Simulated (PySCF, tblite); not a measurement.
**C₆H₁₂GeOSi: geometry, infrared bands and NMR shifts**

What infrared bands and NMR shifts should C₆H₁₂GeOSi (`CC#[C][Ge@H]1[CH2]CCO[SiH2]1`) show?

Computed with tblite 0.8.0 and PySCF 2.14.0, with density-fitted response routines of our own, on a single molecule in the gas phase. Atoms are numbered from 0 throughout.

### 1 The molecule as given

21 atoms, charge 0, multiplicity 1; geometry from: force field or distance geometry start.

Bonds of the start (Å): C0–C1 1.48, C1–C2 1.20, C2–Ge3 1.90, Ge3–C4 1.98, C4–C5 1.52, C5–C6 1.49, C6–O7 1.42, O7–Si8 1.74, Si8–Ge3 2.31, C0–H9 1.12, C0–H10 1.10, C0–H11 1.11, Ge3–H12 1.54, C4–H13 1.09, C4–H14 1.12, C5–H15 1.12, C5–H16 1.13, C6–H17 1.13, C6–H18 1.10, Si8–H19 1.47, Si8–H20 1.46.

### 2 Optimising the geometry with GFN2-xTB

The job: settings as JSON, then the geometry in Å.

```
{"job": {"kind": "relax", "xc": "GFN2-xTB", "basis": "xTB"}, "charge": 0, "multiplicity": 1}
C      4.295200     0.939000    -0.726400
C      2.867000     0.554500    -0.702000
C      1.720500     0.206300    -0.668500
Ge    -0.100300    -0.345000    -0.659200
C     -0.496100    -1.480800     0.917200
C     -1.803200    -1.002400     1.517800
C     -2.786700    -0.449700     0.549800
O     -2.820200     0.965400     0.510500
Si    -1.423500     1.519900    -0.357500
H      4.879500     0.169600    -1.284600
H      4.361000     1.922200    -1.212400
H      4.696400     1.002300     0.311300
H     -0.465800    -1.072000    -1.964000
H     -0.455600    -2.548100     0.687600
H      0.289400    -1.199400     1.668600
H     -2.247200    -1.868600     2.079600
H     -1.604000    -0.214000     2.304100
H     -3.819700    -0.746500     0.911200
H     -2.659700    -0.824600    -0.478900
H     -0.640900     2.474700     0.432600
H     -1.795000     2.014000    -1.682400
```

Started as:

```sh
OMP_NUM_THREADS=1 python probes_run.py task.json out
```

This one command runs all jobs of the session in turn.

What it wrote:

```text
step      E/eV     max force
  0    -725.06669    2.622
  1    -725.30672    2.975
  2    -725.32209    3.777
  3    -725.45503    0.497
  4    -725.49439    0.463
  5    -725.56665    0.605
  6    -725.59660    0.438
  7    -725.63839    0.405
  8    -725.66390    0.457
  9    -725.68637    0.373
 10    -725.70041    0.239
 11    -725.71029    0.212
 12    -725.71781    0.194
 13    -725.72462    0.180
 14    -725.73042    0.146
 15    -725.73506    0.133
 16    -725.73873    0.167
 17    -725.74198    0.146
 18    -725.74495    0.135
 19    -725.74780    0.180
 20    -725.75033    0.160
 21    -725.75232    0.096
 22    -725.75396    0.116
 23    -725.75548    0.137
 24    -725.75704    0.119
 25    -725.75857    0.087
 26    -725.76009    0.097
 27    -725.76183    0.111
 28    -725.76399    0.153
 29    -725.76623    0.146
 30    -725.76806    0.100
 31    -725.76968    0.093
 32    -725.77170    0.171
 33    -725.77448    0.230
 34    -725.77756    0.215
 35    -725.78003    0.124
 36    -725.78173    0.110
 37    -725.78322    0.115
 38    -725.78514    0.150
 39    -725.78727    0.139
 40    -725.78898    0.084
 41    -725.79030    0.077
 42    -725.79175    0.098
 43    -725.79328    0.108
 44    -725.79455    0.075
 45    -725.79542    0.068
 46    -725.79619    0.075
 47    -725.79712    0.117
 48    -725.79819    0.108
 49    -725.79910    0.079
 50    -725.79977    0.079
 51    -725.80033    0.065
 52    -725.80098    0.070
 53    -725.80154    0.056
 54    -725.80188    0.039
 55    -725.80210    0.030
 56    -725.80234    0.036
 57    -725.80261    0.040
 58    -725.80284    0.032
 59    -725.80302    0.026
 60    -725.80319    0.031
 61    -725.80342    0.038
 62    -725.80377    0.049
 63    -725.80418    0.051
 64    -725.80454    0.043
 65    -725.80482    0.045
 66    -725.80507    0.042
 67    -725.80535    0.039
 68    -725.80569    0.052
 69    -725.80601    0.055
 70    -725.80626    0.036
 71    -725.80647    0.035
 72    -725.80673    0.038
 73    -725.80712    0.065
 74    -725.80766    0.083
 75    -725.80823    0.071
 76    -725.80869    0.039
 77    -725.80907    0.044
 78    -725.80953    0.058
 79    -725.81024    0.087
 80    -725.81127    0.101
 81    -725.81234    0.090
 82    -725.81312    0.067
 83    -725.81361    0.055
 84    -725.81407    0.048
 85    -725.81470    0.070
 86    -725.81544    0.068
 87    -725.81611    0.071
 88    -725.81662    0.061
 89    -725.81701    0.047
 90    -725.81739    0.050
 91    -725.81779    0.049
 92    -725.81814    0.047
 93    -725.81837    0.032
 94    -725.81855    0.031
 95    -725.81874    0.035
 96    -725.81900    0.049
 97    -725.81921    0.028
 98    -725.81934    0.025
 99    -725.81944    0.034
100    -725.81957    0.038
101    -725.81973    0.049
102    -725.81988    0.022
103    -725.81999    0.031
104    -725.82009    0.064
105    -725.82020    0.029
106    -725.82034    0.030
107    -725.82053    0.034
108    -725.82069    0.031
109    -725.82089    0.030
110    -725.82106    0.024
111    -725.82118    0.027
112    -725.82126    0.018
113    -725.82135    0.020
114    -725.82146    0.017
115    -725.82153    0.019
116    -725.82162    0.020
117    -725.82172    0.026
118    -725.82189    0.033
119    -725.82211    0.036
120    -725.82237    0.044
121    -725.82268    0.047
122    -725.82310    0.053
123    -725.82368    0.064
124    -725.82430    0.059
125    -725.82488    0.050
126    -725.82532    0.048
127    -725.82578    0.055
128    -725.82630    0.045
129    -725.82703    0.074
130    -725.82777    0.088
131    -725.82831    0.096
132    -725.82913    0.049
133    -725.82982    0.048
134    -725.83052    0.049
135    -725.83096    0.066
136    -725.83148    0.049
137    -725.83188    0.090
138    -725.83246    0.057
139    -725.83279    0.046
140    -725.83343    0.045
141    -725.83377    0.041
142    -725.83447    0.041
143    -725.83515    0.051
144    -725.83571    0.055
145    -725.83628    0.052
146    -725.83680    0.083
147    -725.83628    0.140
148    -725.83750    0.080
149    -725.83773    0.044
150    -725.83814    0.039
151    -725.83872    0.065
152    -725.83909    0.072
153    -725.83961    0.072
154    -725.83997    0.058
155    -725.84023    0.046
156    -725.84045    0.034
157    -725.84072    0.047
158    -725.84109    0.061
159    -725.84148    0.047
160    -725.84177    0.049
161    -725.84204    0.040
162    -725.84246    0.053
163    -725.84288    0.048
164    -725.84332    0.065
165    -725.84366    0.040
166    -725.84384    0.050
167    -725.84406    0.037
168    -725.84428    0.036
169    -725.84467    0.026
170    -725.84481    0.044
171    -725.84501    0.033
172    -725.84524    0.028
173    -725.84545    0.034
174    -725.84560    0.030
175    -725.84567    0.021
176    -725.84574    0.020
177    -725.84579    0.013
178    -725.84586    0.014
179    -725.84589    0.015
180    -725.84593    0.013
181    -725.84595    0.010
182    -725.84598    0.013
183    -725.84601    0.014
184    -725.84604    0.013
185    -725.84607    0.011
186    -725.84610    0.008
```

Relaxation path: (not every step is listed)

| step | energy from step 0 (eV) | largest force (eV/Å) |
| --- | --- | --- |
| 0 | 0.0000 | 2.6221 |
| 1 | -0.2400 | 2.9746 |
| 2 | -0.2554 | 3.7770 |
| 3 | -0.3883 | 0.4972 |
| 4 | -0.4277 | 0.4633 |
| 5 | -0.5000 | 0.6053 |
| 6 | -0.5299 | 0.4376 |
| 7 | -0.5717 | 0.4055 |
| 8 | -0.5972 | 0.4574 |
| 25 | -0.6919 | 0.0868 |
| 42 | -0.7251 | 0.0975 |
| 59 | -0.7363 | 0.0258 |
| 76 | -0.7420 | 0.0391 |
| 93 | -0.7517 | 0.0317 |
| 110 | -0.7544 | 0.0241 |
| 127 | -0.7591 | 0.0554 |
| 144 | -0.7690 | 0.0545 |
| 161 | -0.7754 | 0.0398 |
| 178 | -0.7792 | 0.0141 |
| 181 | -0.7793 | 0.0105 |
| 182 | -0.7793 | 0.0125 |
| 183 | -0.7793 | 0.0145 |
| 184 | -0.7794 | 0.0130 |
| 185 | -0.7794 | 0.0107 |
| 186 | -0.7794 | 0.0084 |

Close pairs (by a distance rule), those that changed most:

| bond | before (Å) | after (Å) | change (Å) |
| --- | --- | --- | --- |
| O7–Si8 | 1.735 | 1.620 | -0.116 |
| C5–C6 | 1.487 | 1.530 | +0.044 |
| C6–H17 | 1.134 | 1.096 | -0.038 |
| C5–H16 | 1.131 | 1.093 | -0.038 |
| Ge3–Si8 | 2.306 | 2.342 | +0.035 |
| C0–C1 | 1.479 | 1.448 | -0.031 |
| C4–H14 | 1.123 | 1.092 | -0.031 |
| C5–H15 | 1.124 | 1.094 | -0.030 |

The final coordinates are the input of the step that follows.

### 3 Vibrational analysis with GFN2-xTB

The job: settings as JSON, then the geometry in Å.

```
{"job": {"kind": "ir", "xc": "GFN2-xTB", "basis": "xTB"}, "charge": 0, "multiplicity": 1}
C      4.109292     0.954198    -0.094030
C      2.772614     0.534883    -0.459423
C      1.664300     0.176932    -0.774170
Ge    -0.129863    -0.310690    -1.181367
C     -0.678903    -1.644662     0.205579
C     -1.221855    -0.945738     1.451137
C     -2.517485    -0.170170     1.202511
O     -2.319610     1.077586     0.598809
Si    -1.702027     1.395849    -0.864236
H      4.847549     0.309759    -0.570697
H      4.277018     1.982346    -0.414213
H      4.236073     0.897096     0.986942
H     -0.018479    -1.063707    -2.499030
H     -1.447836    -2.308980    -0.196311
H      0.163358    -2.277628     0.492137
H     -1.421866    -1.685693     2.231853
H     -0.475810    -0.246502     1.838420
H     -3.009591     0.034532     2.160049
H     -3.199722    -0.775238     0.591347
H     -1.183239     2.739520    -0.661838
H     -2.752836     1.343250    -1.889236
```

What it wrote:

```text
mode    cm-1     km/mol
  1     -29.7      0.03
  2      26.2      0.20
  3      51.4      0.41
  4      81.5      0.92
  5     128.1      2.90
  6     162.9      5.00
  7     200.8     15.38
  8     228.3     13.57
  9     250.5     13.28
 10     313.0      2.61
 11     321.6     11.10
 12     341.6      2.93
 13     356.9     21.62
 14     420.2     30.11
 15     444.1     23.20
 16     472.6      3.27
 17     530.3     10.89
 18     593.9    332.59
 19     607.4     56.81
 20     666.3    159.60
 21     701.3     64.73
 22     735.6    189.80
 23     763.7    196.43
 24     772.4    173.38
 25     906.0     34.66
 26     929.1     15.45
 27     991.9      6.09
 28    1016.7      5.64
 29    1017.5      4.87
 30    1059.2      0.91
 31    1084.1     28.78
 32    1127.9    100.05
 33    1153.3     24.04
 34    1194.3     49.64
 35    1253.2     11.74
 36    1279.4      1.88
 37    1340.6      5.22
 38    1349.0      6.24
 39    1383.2      1.20
 40    1453.2      6.13
 41    1453.3      5.92
 42    1465.6      1.10
 43    1480.2      2.77
 44    1487.4      0.12
 45    1842.5    583.08
 46    2185.3    362.37
 47    2299.1    120.91
 48    2318.9    281.05
 49    2890.5     42.79
 50    2931.0     25.30
 51    2941.0     40.43
 52    2945.1     94.03
 53    2960.1     56.72
 54    2967.2     37.87
 55    3001.8     20.58
 56    3003.0     19.75
 57    3009.8     32.13
```

The strongest bands and the atoms that carry them (share of the mass-weighted mode):

| cm⁻¹ | km/mol | atoms |
| --- | --- | --- |
| 594 | 332.6 | H12 59 %, H19 11 % |
| 666 | 159.6 | H12 88 % |
| 736 | 189.8 | H14 29 %, C4 24 %, H13 21 % |
| 764 | 196.4 | H20 29 %, H19 22 %, Si8 13 % |
| 772 | 173.4 | H19 33 %, H20 23 %, Si8 20 % |
| 1842 | 583.1 | H12 99 % |
| 2185 | 362.4 | H20 97 % |
| 2319 | 281.1 | H19 97 % |

### 4 Nuclear shieldings: PBE0/pcSseg-1

Same as in step 3 but for these lines:

```diff
@@ -1,2 +1,2 @@
-{"job": {"kind": "ir", "xc": "GFN2-xTB", "basis": "xTB"}, "charge": 0, "multiplicity": 1}
+{"job": {"kind": "nmr", "xc": "PBE0", "basis": "pcSseg-1"}, "charge": 0, "multiplicity": 1}
 C      4.109292     0.954198    -0.094030
```

With the program's defaults for keys left out, this is: GIAO PBE0/pcSseg-1 NMR shielding, non-relativistic, gas phase.

What it wrote:

```text
coarse grid: 79752 points
cycle   1  E = -2676.3703759312  dE =  4.563e-01  |g| = 1.150e+00  |ddm| = 4.626e+00
cycle   2  E = -2676.1655628930  dE =  2.048e-01  |g| = 1.509e+00  |ddm| = 2.282e+00
cycle   3  E = -2676.5256314387  dE = -3.601e-01  |g| = 2.529e-01  |ddm| = 1.681e+00
cycle   4  E = -2676.5363297923  dE = -1.070e-02  |g| = 7.715e-02  |ddm| = 2.591e-01
cycle   5  E = -2676.5371444669  dE = -8.147e-04  |g| = 1.589e-02  |ddm| = 7.902e-02
cycle   6  E = -2676.5371774020  dE = -3.294e-05  |g| = 1.069e-02  |ddm| = 2.157e-02
cycle   7  E = -2676.5372044974  dE = -2.710e-05  |g| = 2.235e-03  |ddm| = 8.818e-03
cycle   8  E = -2676.5372057004  dE = -1.203e-06  |g| = 5.621e-04  |ddm| = 2.170e-03
final grid: 167888 points
cycle   9  E = -2676.5371913016  dE = -3.165e-08  |g| = 8.731e-04  |ddm| = 3.615e-03
cycle  10  E = -2676.5371908458  dE =  4.559e-07  |g| = 1.601e-03  |ddm| = 2.187e-03
cycle  11  E = -2676.5371914860  dE = -6.402e-07  |g| = 2.668e-04  |ddm| = 1.354e-03
cycle  12  E = -2676.5371915038  dE = -1.783e-08  |g| = 2.316e-05  |ddm| = 2.324e-04
cycle  13  E = -2676.5371915039  dE = -1.282e-10  |g| = 7.853e-06  |ddm| = 2.714e-05
converged SCF energy = -2676.5371915039

GIAO shielding tensors (ppm)
atom      isotropic    diamagn.    paramagn.     s11        s22        s33       span
  0 C      180.750     252.403     -71.653    172.172    172.331    197.748     25.576
  1 C       74.133     275.472    -201.339    -25.138    -20.956    268.493    293.631
  2 C      103.692     271.349    -167.657     13.425     23.723    273.928    260.502
  3 Ge    1573.949    2759.272   -1185.323   1491.783   1596.229   1633.834    142.051
  4 C      166.208     251.285     -85.077    155.180    170.533    172.912     17.731
  5 C      155.033     248.490     -93.457    141.113    159.706    164.279     23.167
  6 C      117.372     242.515    -125.143     96.270    110.002    145.843     49.573
  7 O      323.999     395.532     -71.534    235.610    355.599    380.787    145.176
  8 Si     375.291     879.708    -504.417    322.529    342.698    460.646    138.117
  9 H       29.687      26.395       3.292     24.434     27.913     36.715     12.281
 10 H       29.654      27.971       1.683     24.439     28.006     36.517     12.078
 11 H       29.661      31.066      -1.405     24.402     28.293     36.287     11.885
 12 H       27.356      29.836      -2.480     19.805     23.022     39.241     19.436
 13 H       30.649      32.313      -1.665     26.349     28.482     37.115     10.765
 14 H       30.147      32.610      -2.464     25.501     28.116     36.823     11.322
 15 H       29.858      30.235      -0.376     24.226     28.116     37.234     13.008
 16 H       29.730      33.005      -3.275     26.175     29.211     33.804      7.629
 17 H       27.490      27.487       0.003     21.828     27.154     33.488     11.660
 18 H       28.161      29.089      -0.929     23.952     27.459     33.071      9.119
 19 H       26.267      28.943      -2.675     22.731     24.676     31.395      8.664
 20 H       26.077      27.991      -1.914     21.720     24.694     31.815     10.095
```

Wall time 92 s (1 thread of Arm Neoverse V1, shared host); peak memory 1.1 GiB.

The references, computed at this level on geometries of the same kind, shield at (ppm): ¹H TMS 31.72, ¹³C TMS 186.9, ²⁹Si TMS 349.2, ¹⁷O H2O 336.1, ⁷³Ge GeMe4 1331. Their shielding less the atom's gives the shift. The references are single molecules in the gas phase, so shifts against H2O, NH3, PH3, H3PO4 or CFCl3 are not on the usual liquid scales and can be off by tens of ppm. Atoms listed in one row are averaged.

| atoms | environment | σ (ppm) | δ (ppm) |
| --- | --- | --- | --- |
| C1 | alkyne carbon | 74.1 | 112.8 |
| C2 | alkyne carbon | 103.7 | 83.2 |
| C6 | sp3 CH2 bonded to O | 117.4 | 69.6 |
| C5 | sp3 CH2 in a ring | 155.0 | 31.9 |
| C4 | sp3 CH2 bonded to Ge | 166.2 | 20.7 |
| C0 | propargylic methyl carbon | 180.8 | 6.2 |
| H20 | hydrogen on a silicon bonded to Ge, O, in a 6-membered ring | 26.08 | 5.64 |
| H19 | hydrogen on a silicon bonded to Ge, O, in a 6-membered ring | 26.27 | 5.45 |
| H12 | hydrogen on a germanium bonded to 2 C, Si, in a 6-membered ring | 27.36 | 4.36 |
| H17 | hydrogen on an sp3 CH2 bonded to O | 27.49 | 4.23 |
| H18 | hydrogen on an sp3 CH2 bonded to O | 28.16 | 3.56 |
| H9, H10, H11 | hydrogen on a propargylic methyl carbon | 29.67 | 2.05 |
| H16 | hydrogen on an sp3 CH2 in a ring | 29.73 | 1.99 |
| H15 | hydrogen on an sp3 CH2 in a ring | 29.86 | 1.86 |
| H14 | hydrogen on an sp3 CH2 bonded to Ge | 30.15 | 1.57 |
| H13 | hydrogen on an sp3 CH2 bonded to Ge | 30.65 | 1.07 |
| Ge3 | germanium bonded to 2 C, Si, H, in a 6-membered ring | 1574 | -243 |
| O7 | oxygen bonded to C, Si, in a 6-membered ring | 324.0 | 12.1 |
| Si8 | silicon bonded to Ge, O, 2 H, in a 6-membered ring | 375.3 | -26.1 |

Charges from the same density, by scheme (e):

| atoms | Mulliken | IAO | Hirshfeld | ESP fit |
| --- | --- | --- | --- | --- |
| C0 | -0.16 | -0.44 | -0.10 | -0.56 |
| C1 | -0.32 | -0.02 | -0.04 | 0.21 |
| C2 | -0.32 | -0.34 | -0.19 | -0.42 |
| Ge3 | 0.22 | 0.47 | 0.28 | 0.21 |
| C4 | -0.46 | -0.49 | -0.15 | -0.18 |
| C5 | -0.26 | -0.27 | -0.08 | -0.06 |
| C6 | 0.11 | -0.05 | 0.01 | 0.02 |
| O7 | -0.63 | -0.65 | -0.23 | -0.40 |
| Si8 | 0.81 | 0.76 | 0.32 | 0.49 |

Mayer bond orders: C0–C1 1.17, C1–C2 2.80, C2–Ge3 0.79, Ge3–C4 0.95, C4–C5 1.02, C5–C6 1.03, C6–O7 0.88, O7–Si8 0.97, Si8–Ge3 0.87.

Ring of atoms Ge3, C4, C5, C6, O7, Si8: NICS(0) -0.8, NICS(1) -1.1, NICS(1)zz 4.8 ppm (means of both faces).

Orbitals, density, ELF and potential are computed afterwards from the orbital file.

Frontier orbitals at PBE0/pcSseg-1, with the share of their density that lies nearest to each atom:

| orbital | energy (eV) | lies on |
| --- | --- | --- |
| HOMO | -6.99 | C1, C2 about 18 % each; Ge3 12 %; O7 11 % |
| LUMO | -0.19 | Si8 20 %; Ge3 15 %; H19, H20 about 12 % each |

ELF in a plane through or near 6 of the atoms.

Ten even steps from '0' (0.00) to '9' (1.00):
```
0000000000000000000000000000
0000000000000000000000000000
0000000000000243000000000000
0000000000002999400000000000
0000000000004999820000000000
0000000000001999411000000000
0000483000000373055410000000
0002999013310012778710000000
0002999245530001667400000000
0000484556641000153341000000
0000253655640002268161000000
0000179613420069586430000000
0000058400100179143000000000
0000012000000024799300000000
0000000000000001999700000000
0000000000000000699300000000
0000000000000000010000000000
0000000000000000000000000000
0000000000000000000000000000
0000000000000000000000000000
```
The map spans 14.9 Å across and 10.9 Å up, centred on the molecule. Atoms in the plane (x, y in Å): C5 (1.6, -1.2), C6 (2.6, -0.2), O7 (2.1, 1.1), H10 (-4.6, 0.8), H15 (2.0, -2.2), H19 (0.5, 2.8).

log10 of the density (e/Å³) in the same plane.

Values, 10 rows by 14 columns:
```
-4.0 -4.0 -4.0 -4.0 -4.0 -4.0 -4.0 -3.8 -3.9 -4.0 -4.0 -4.0 -4.0 -4.0
-4.0 -4.0 -4.0 -4.0 -4.0 -4.0 -2.9 -2.1 -2.2 -2.8 -3.6 -4.0 -4.0 -4.0
-4.0 -4.0 -4.0 -4.0 -4.0 -3.5 -1.9 -0.4 -0.6 -1.7 -2.8 -4.0 -4.0 -4.0
-4.0 -3.5 -2.1 -1.8 -2.2 -2.2 -1.9 -0.7 -0.3 -0.5 -1.8 -3.9 -4.0 -4.0
-4.0 -2.6 -0.7 -0.1 -0.8 -1.1 -1.6 -1.4 -0.2  0.4 -1.2 -2.7 -4.0 -4.0
-4.0 -2.5 -0.9  0.4 -0.5 -0.9 -1.6 -1.4 -0.6  1.3 -0.3 -2.2 -4.0 -4.0
-4.0 -3.0 -1.7 -0.7 -1.7 -1.9 -2.2 -0.7  0.4 -0.4 -1.5 -2.8 -4.0 -4.0
-4.0 -4.0 -3.3 -2.8 -3.3 -3.7 -3.2 -2.0 -0.6 -0.7 -2.4 -4.0 -4.0 -4.0
-4.0 -4.0 -4.0 -4.0 -4.0 -4.0 -4.0 -3.5 -2.5 -2.6 -3.6 -4.0 -4.0 -4.0
-4.0 -4.0 -4.0 -4.0 -4.0 -4.0 -4.0 -4.0 -4.0 -4.0 -4.0 -4.0 -4.0 -4.0
```
The map spans 14.9 Å across and 10.9 Å up, centred on the molecule. Atoms in the plane (x, y in Å): C5 (1.6, -1.2), C6 (2.6, -0.2), O7 (2.1, 1.1), H10 (-4.6, 0.8), H15 (2.0, -2.2), H19 (0.5, 2.8).

On the surface of density 0.002 e/bohr³ the electrostatic potential runs from -1.21 V near O7 to 1.14 V near H20.

### 5 What came out

| quantity | value |
| --- | --- |
| strongest single infrared mode (GFN2-xTB) | 1842 cm⁻¹, 583 km/mol |
| zero-point energy (GFN2-xTB) | 98.5 kcal/mol |
| ¹³C shifts against TMS (PBE0/pcSseg-1) | 112.8, 83.2, 69.6, 31.9, 20.7, 6.2 ppm |
| ¹H shifts against TMS (PBE0/pcSseg-1, means over atoms taken as alike) | 5.64, 5.45, 4.36, 4.23, 3.56, 2.05, 1.99, 1.86, 1.57, 1.07 ppm |
| ⁷³Ge shifts against GeMe4 (PBE0/pcSseg-1) | -243 ppm |
| ¹⁷O shifts against H2O (PBE0/pcSseg-1) | 12.1 ppm |
| ²⁹Si shifts against TMS (PBE0/pcSseg-1) | -26.1 ppm |
| surface potential, least and greatest | -1.21 V and 1.14 V |

In words: The optimisation took 186 steps and gained 0.779 eV; among the close pairs (by a distance rule), O7–Si8 changed most, from 1.735 to 1.620 Å. The lowest mode is imaginary (30i cm⁻¹), so the xTB geometry is not a minimum. The strongest single mode, at 1842 cm⁻¹, moves mainly H12. GFN2-xTB is a fitted tight-binding method: band positions and strengths are rough. Its intensities can rank the bands wrongly. At PBE0/pcSseg-1: Shielding is most anisotropic at C1 (span 294 ppm, paramagnetic term -201 ppm). Spin-orbit coupling is left out, which matters for shieldings and couplings at and beside the heavy atoms.
